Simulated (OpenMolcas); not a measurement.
# V³⁺ among point charges: CASSCF and CASPT2 levels and susceptibility

Aim: the splitting of the states of V³⁺ in the field of 6 point charges, its lowest levels with spin-orbit coupling and its magnetic susceptibility.

Program: OpenMolcas 26.06. Level of theory: state-averaged CASSCF and CASPT2, spin-orbit coupling by RASSI with atomic mean-field integrals. These are calculated values, not measurements, unless marked.

**1. Starting point**

* Species: V³⁺ (vanadium, Z = 23, 20 electrons)
* Basis: ANO-RCC-VTZP [6s5p3d2f1g], 59 functions
* Scalar Hamiltonian: DKH2, point nucleus
* Inactive shells: 1s 2s 2p 3s 3p
* Active space: 2 electrons in 5 orbitals (3d)
* Some configurations of this space: 3d2
* Orbitals: optimised for each spin and parity, averaged over all roots

Outer shells as boxes (Hund's rule):

3d2
```
3d [↑ ][↑ ][  ][  ][  ]
```

The ion sits among 6 point charges of -2.2 e arranged as an octahedron (Oh), 2.26 Å from the ion.

Each step is its own input file, run in one work folder so that later steps find the files of earlier ones. Labels, J, g values, rates, χT and fits are worked out afterwards by a script from the matrices that RASSI stores. The input lists half of the charges; inversion (Group=XYZ) makes the rest.

**2. Basis and integrals**

Contents of a.inp:

```
&GATEWAY
Coord
1

V 0.0 0.0 0.0
Basis=ANO-RCC-VTZP
Group=XYZ
NoMove
AngMom=0.0 0.0 0.0
AMFI
XField
3 Angstrom 0
2.260000 0.000000 0.000000 -2.200000
0.000000 2.260000 0.000000 -2.200000
0.000000 0.000000 2.260000 -2.200000
&SEWARD
```

Launch:

```console
$ OMP_NUM_THREADS=1 MOLCAS_MEM=1689 MOLCAS_PROJECT=a pymolcas a.inp > a.log
```

Output:

```text
Basis set label: V.ANO-RCC...6S5P3D2F1G.

      Electronic valence basis set:
      ------------------
      Associated Effective Charge  23.000000 au
      Associated Actual Charge     23.000000 au
      Nuclear Model: Point charge

      Shell  nPrim  nBasis  Cartesian Spherical Contaminant
         s      21       6        X
         p      15       5        X
         d      10       3                 X
         f       6       2                 X
         g       4       1                 X
                  Relativistic Douglas-Kroll-Hess integrals:
                    - DKH order of Hamiltonian: 2
                    - DKH order of Properties : 0
                  Atomic mean-field integrals
```

**3. CASSCF: triplets of even parity, 10 roots**

Contents of a.inp:

```
&RASSCF
FileOrb=start.orb
Symmetry=1
Spin=3
nActEl=2 0 0
Inactive=3 6
Ras2=5 0
CIRoot=10 10 1
SDav=10
CIMx=300
Iter=120 100
PrWF=0.3
OrbListing=Nothing
MaxOrb=0
>>> COPY $Project.JobIph JOB001
```

start.orb holds the contracted functions of the basis, ordered by shell, or the orbitals of the step before.

Output (excerpt; [...] marks lines left out):

```text
[...]
      Number of active orbitals                  5
[...]
      Spin quantum number                      1.0
[...]
      Active orbitals                            5   0
[...]
      Number of CSFs                            10
      Number of root(s) required                10
[...]
      Convergence after 10 iterations
[...]
      Natural orbitals and occupation numbers for root  1
      sym 1:   0.888454   0.111546   0.111546   0.888454   0.000000
      Natural orbitals and occupation numbers for root  2
      sym 1:   0.888525   0.888525  -0.000000   0.111475   0.111475
      Natural orbitals and occupation numbers for root  3
      sym 1:   0.144684   0.855316  -0.000000   0.855316   0.144684
::    RASSCF root number  1 Total energy:   -955.66567911
::    RASSCF root number  2 Total energy:   -955.66567911
::    RASSCF root number  3 Total energy:   -955.66567911
[...]
::    RASSCF root number  7 Total energy:   -955.63774547
::    RASSCF root number  8 Total energy:   -955.58157854
::    RASSCF root number  9 Total energy:   -955.58157854
::    RASSCF root number 10 Total energy:   -955.58157854
```

**4. Reference wave functions, singlets of even parity, 15 roots**

Contents of a.inp:

```
&RASSCF
FileOrb=start.orb
Symmetry=1
Spin=1
nActEl=2 0 0
Inactive=3 6
Ras2=5 0
CIRoot=15 15 1
SDav=15
CIMx=300
Iter=120 100
PrWF=0.3
OrbListing=Nothing
MaxOrb=0
>>> COPY $Project.JobIph JOB002
```

Launch:

```console
$ OMP_NUM_THREADS=1 MOLCAS_MEM=1689 MOLCAS_PROJECT=a pymolcas a.inp > a.log
```

Output (excerpt; [...] marks lines left out):

```text
[...]
      Number of active orbitals                  5
[...]
      Spin quantum number                      0.0
[...]
      Active orbitals                            5   0
[...]
      Number of CSFs                            15
      Number of root(s) required                15
[...]
      Convergence after  8 iterations
[...]
      Natural orbitals and occupation numbers for root  1
      sym 1:   0.623043   0.818635   0.008056   0.380693   0.169573
      Natural orbitals and occupation numbers for root  2
      sym 1:   0.743774   0.287547   0.000177   0.713360   0.255142
      Natural orbitals and occupation numbers for root  3
      sym 1:   0.353984   0.727549   0.000717   0.647470   0.270281
::    RASSCF root number  1 Total energy:   -955.59988281
::    RASSCF root number  2 Total energy:   -955.59988281
::    RASSCF root number  3 Total energy:   -955.59988281
[...]
::    RASSCF root number 12 Total energy:   -955.55621585
::    RASSCF root number 13 Total energy:   -955.55241086
::    RASSCF root number 14 Total energy:   -955.55241086
::    RASSCF root number 15 Total energy:   -955.41874792
```

**5. RASSI: spin-orbit coupling between the states**

Contents of a.inp:

```
&RASSI
NrOfJobIphs=2 10 15
1 2 3 4 5 6 7 8 9 10
1 2 3 4 5 6 7 8 9 10 11 12 13 14 15
IphNames
JOB001
JOB002
EJob
SpinOrbit
DIPRint=1.0
SOCoupling=1000.0
Subsets=2
Property=9
'ANGMOM' 1 'ANGMOM' 2 'ANGMOM' 3 'MLTPL  1' 1 'MLTPL  1' 2 'MLTPL  1' 3
'AMFI' 1 'AMFI' 2 'AMFI' 3
SOProperty=3
'ANGMOM' 1 'ANGMOM' 2 'ANGMOM' 3
```

Output (excerpt; [...] marks lines left out):

```text
SPIN-FREE ENERGIES:
  (Shifted by EMIN (a.u.) =       -955.6656791143)
 SF State       Relative EMIN(au)   Rel lowest level(eV)    D:o, cm**(-1)      L_eff
     1             0.0000000000        0.0000000000              0.0000         3.0
     2             0.0000000000        0.0000000000              0.0000         3.0
     3             0.0000000000        0.0000000000              0.0000         3.0
     4             0.0125840662        0.3424298860           2761.8833         3.0
     5             0.0125840662        0.3424298860           2761.8833         3.0
     6             0.0125840662        0.3424298860           2761.8833         3.0
     7             0.0279336469        0.7601132538           6130.7268         3.0
    11             0.0657963046        1.7904086578          14440.6197         2.1
    12             0.0657963046        1.7904086578          14440.6197         2.1
    13             0.0657963046        1.7904086578          14440.6197         2.1
[...]
Eigenvalues of complex Hamiltonian:
   -----------------------------------
  (Shifted by EMIN (a.u.) =       -955.6656791143)
 SO State       Relative EMIN(au)   Rel lowest level(eV)    D:o, cm**(-1)     J-value
     1            -0.0009226898        0.0000000000              0.0000         2.2
     2            -0.0009226898        0.0000000000              0.0000         1.9
     3            -0.0007909465        0.0035849175             28.9143         2.2
     4            -0.0007909465        0.0035849175             28.9143         2.2
     5            -0.0007909465        0.0035849175             28.9143         2.1
     6             0.0006355525        0.0424019331            341.9947         3.1
     7             0.0006355525        0.0424019331            341.9947         3.1
     8             0.0006355525        0.0424019331            341.9947         2.3
     9             0.0014135252        0.0635716492            512.7399         3.2
    10             0.0121094583        0.3546228148           2860.2259         2.4
    11             0.0122687693        0.3589578886           2895.1906         2.5
[...]
```

These steps: 4.7 s of run time, 1 thread of Arm Neoverse V2, shared host.

Spin-free states, with their symmetry labels:

| state | degeneracy | E (cm-1) | free-ion L (%) |
| --- | --- | --- | --- |
| 3T1 | 3 | 0 | F (99) |
| 3T2 | 3 | 2762 | F (100) |
| 3A2 | 1 | 6131 | F (100) |
| 1T2 | 3 | 14441 | D (95) |
| 1E | 2 | 15244 | D (84) |
| 3T1 | 3 | 18458 | P (99) |
| 1T2 | 3 | 22225 | G (95) |
| 1T1 | 3 | 23777 | G (100) |
| 1A1 | 1 | 24024 | G (98) |
| 1E | 2 | 24860 | G (84) |
| 1A1 | 1 | 54195 | S (98) |

With spin-orbit coupling:

```
E (cm-1)  Degeneracy  Label  2S+1
     0.0           2      E     3
    28.9           3     T2     3
   342.0           3     T1     3
   512.7           1     A1     3
    2860           1     A2     3
    2895           3     T2     3
    3031           3     T1     3
    3055           2      E     3
    6356           3     T2     3
   14633           3     T2     1
   15425           2      E     1
   18445           1     A1     3
   18556           3     T1     3
   18783           3     T2     3
   18789           2      E     3
   22432           3     T2     1
   23981           3     T1     1
   24229           1     A1     1
   25067           2      E     1
   54405           1     A1     1
```

Powder χT (cm³ K/mol): 0.01 at 2 K, 0.02 at 5 K, 0.03 at 10 K, 0.07 at 20 K, 0.18 at 50 K, 0.35 at 100 K, 0.51 at 150 K, 0.65 at 200 K, 0.77 at 250 K, 0.88 at 300 K.

A ligand-field fit to the states below 45000 cm-1 gives 10Dq = 3402 cm-1, B = 1083 cm-1 and C = 4015 cm-1 (C/B = 3.71), with a deviation of 53 cm-1.

Orbitals of the lowest block (energies include the constant potential of the surroundings):

| shell | space | energy (hartree) | mean occupation | ⟨r²⟩ (bohr²) |
| --- | --- | --- | --- | --- |
| 1s | inactive | -201.0580 | 2.000 | 0.00589 |
| 2s | inactive | -22.3760 | 2.000 | 0.111 |
| 2p | inactive | -18.2808 | 6.000 | 0.0916 |
| 3s | inactive | -1.3831 | 2.000 | 1.01 |
| 3p | inactive | -0.1681 | 6.000 | 1.17 |
| 3d | RAS2 |  | 2.000 | 1.73 |

**6. CASPT2: IPEA 0.25, imaginary shift 0.1 (closed shells correlated: 3s 3p)**

Contents of a.inp:

```
>>> COPY JOB001 $Project.JobIph
&CASPT2
Multistate=10 1 2 3 4 5 6 7 8 9 10
NoMult
Frozen=2 3
IPEA=0.25
Imaginary=0.1
MaxIter=60
WThr=0.0 0.3 0.05
PrWF=0.5
NoMix
>>> COPY JOB002 $Project.JobIph
&CASPT2
Multistate=15 1 2 3 4 5 6 7 8 9 10 11 12 13 14 15
NoMult
Frozen=2 3
IPEA=0.25
Imaginary=0.1
MaxIter=60
WThr=0.0 0.3 0.05
PrWF=0.5
NoMix
```

Output (excerpt; [...] marks lines left out):

```text
[...]
      Active orbitals                            5   0
[...]
      E2 (Variational):          -0.2947127521
      Total energy:            -955.9603918664
[...]
::    CASPT2 Root  1     Total energy:   -955.96039187
::    CASPT2 Root  2     Total energy:   -955.96039098
[...]
::    CASPT2 Root 12     Total energy:   -955.86601202
::    CASPT2 Root 13     Total energy:   -955.85899723
::    CASPT2 Root 14     Total energy:   -955.85911889
::    CASPT2 Root 15     Total energy:   -955.75409090
```

This run: 2.6 s of run time, 1 thread of Arm Neoverse V2, shared host.

SS-CASPT2: lowest energy less the reference's lowest, -0.2950 hartree; reference weights 0.943 to 0.958.

States without spin-orbit coupling:

| state | degeneracy | E (cm-1) | free-ion L (%) |
| --- | --- | --- | --- |
| 3T1 | 3 | 0 | F (99) |
| 3T2 | 3 | 3113 | F (100) |
| 3A2 | 1 | 6720 | F (100) |
| 1T2 | 3 | 11338 | D (95) |
| 1E | 2 | 12438 | D (84) |
| 3T1 | 3 | 15648 | P (99) |
| 1T2 | 3 | 19226 | G (95) |
| 1A1 | 1 | 20767 | G (98) |
| 1T1 | 3 | 21240 | G (100) |
| 1E | 2 | 22293 | G (84) |
| 1A1 | 1 | 45331 | S (98) |

With spin-orbit coupling:

```tsv
E (cm-1)	Degeneracy	Label	2S+1
0	2	E	3
27	3	T2	3
340	3	T1	3
510	1	A1	3
3210	1	A2	3
3240	3	T2	3
3380	3	T1	3
3400	2	E	3
6940	3	T2	3
11530	3	T2	1
12620	2	E	1
15630	1	A1	3
15740	3	T1	3
15970	3	T2	3
15980	2	E	3
19430	3	T2	1
20970	1	A1	1
21440	3	T1	1
22500	2	E	1
45540	1	A1	1
```

Powder χT (cm³ K/mol): 0.01 at 2 K, 0.02 at 5 K, 0.04 at 10 K, 0.07 at 20 K, 0.18 at 50 K, 0.35 at 100 K, 0.51 at 150 K, 0.65 at 200 K, 0.77 at 250 K, 0.88 at 300 K.

A ligand-field fit to the states below 45000 cm-1 gives 10Dq = 4113 cm-1, B = 904 cm-1 and C = 3388 cm-1 (C/B = 3.75), with a deviation of 364 cm-1.

**7. The methods side by side**

A. CASSCF
B. SS-CASPT2, IPEA 0.25, imaginary shift 0.1 (closed shells correlated: 3s 3p)

| method | ground state | first state of that spin (cm-1) | first gap with spin-orbit (cm-1) | χT at 300 K |
| --- | --- | --- | --- | --- |
| A | 3T1 | 3T2 2762 | 28.9 | 0.88 |
| B | 3T1 | 3T2 3113 | 26.6 | 0.88 |

**8. Summary of results**

```
                                            quantity                                                                        value
                                              method  SS-CASPT2, IPEA 0.25, imaginary shift 0.1 (closed shells correlated: 3s 3p)
                              spin-free ground state                                              3T1, 3-fold in its orbital part
first state of the same spin within the active space                                                             3T2 at 3110 cm⁻¹
                                        lowest level                                               2-fold E, g = 0.00, 0.00, 0.00
                                          next level                                                                    26.6 cm⁻¹
                                         χT at 300 K                                                               0.88 cm³ K/mol
                           effective moment at 300 K                                                                      2.65 μB
```

Cost by method:

| method | time of its own steps | time with the reference |
| --- | --- | --- |
| A. CASSCF | 4.7 s | 4.7 s |
| B. SS-CASPT2, IPEA 0.25, imaginary shift 0.1, +3s 3p | 2.6 s | 7.3 s |

Times are of one thread on a shared host.

In words: The spin-free ground state (3T1) comes to 99 % from free-ion F terms and keeps the highest spin of the shell. χT at 300 K is 0.88, against 1.00 cm³ K/mol for the spin alone, so spin-orbit coupling lowers it. A ligand-field fit to the states below 45000 cm-1 gives 10Dq = 4113 cm-1, B = 904 cm-1 and C = 3388 cm-1 (C/B = 3.75), with a deviation of 364 cm-1. CASPT2 does not keep the components of a term degenerate, and the means are used. The field of point charges can differ much from that of real complexes. Point charges carry no covalency, so the field is a model and not that of real ligands.
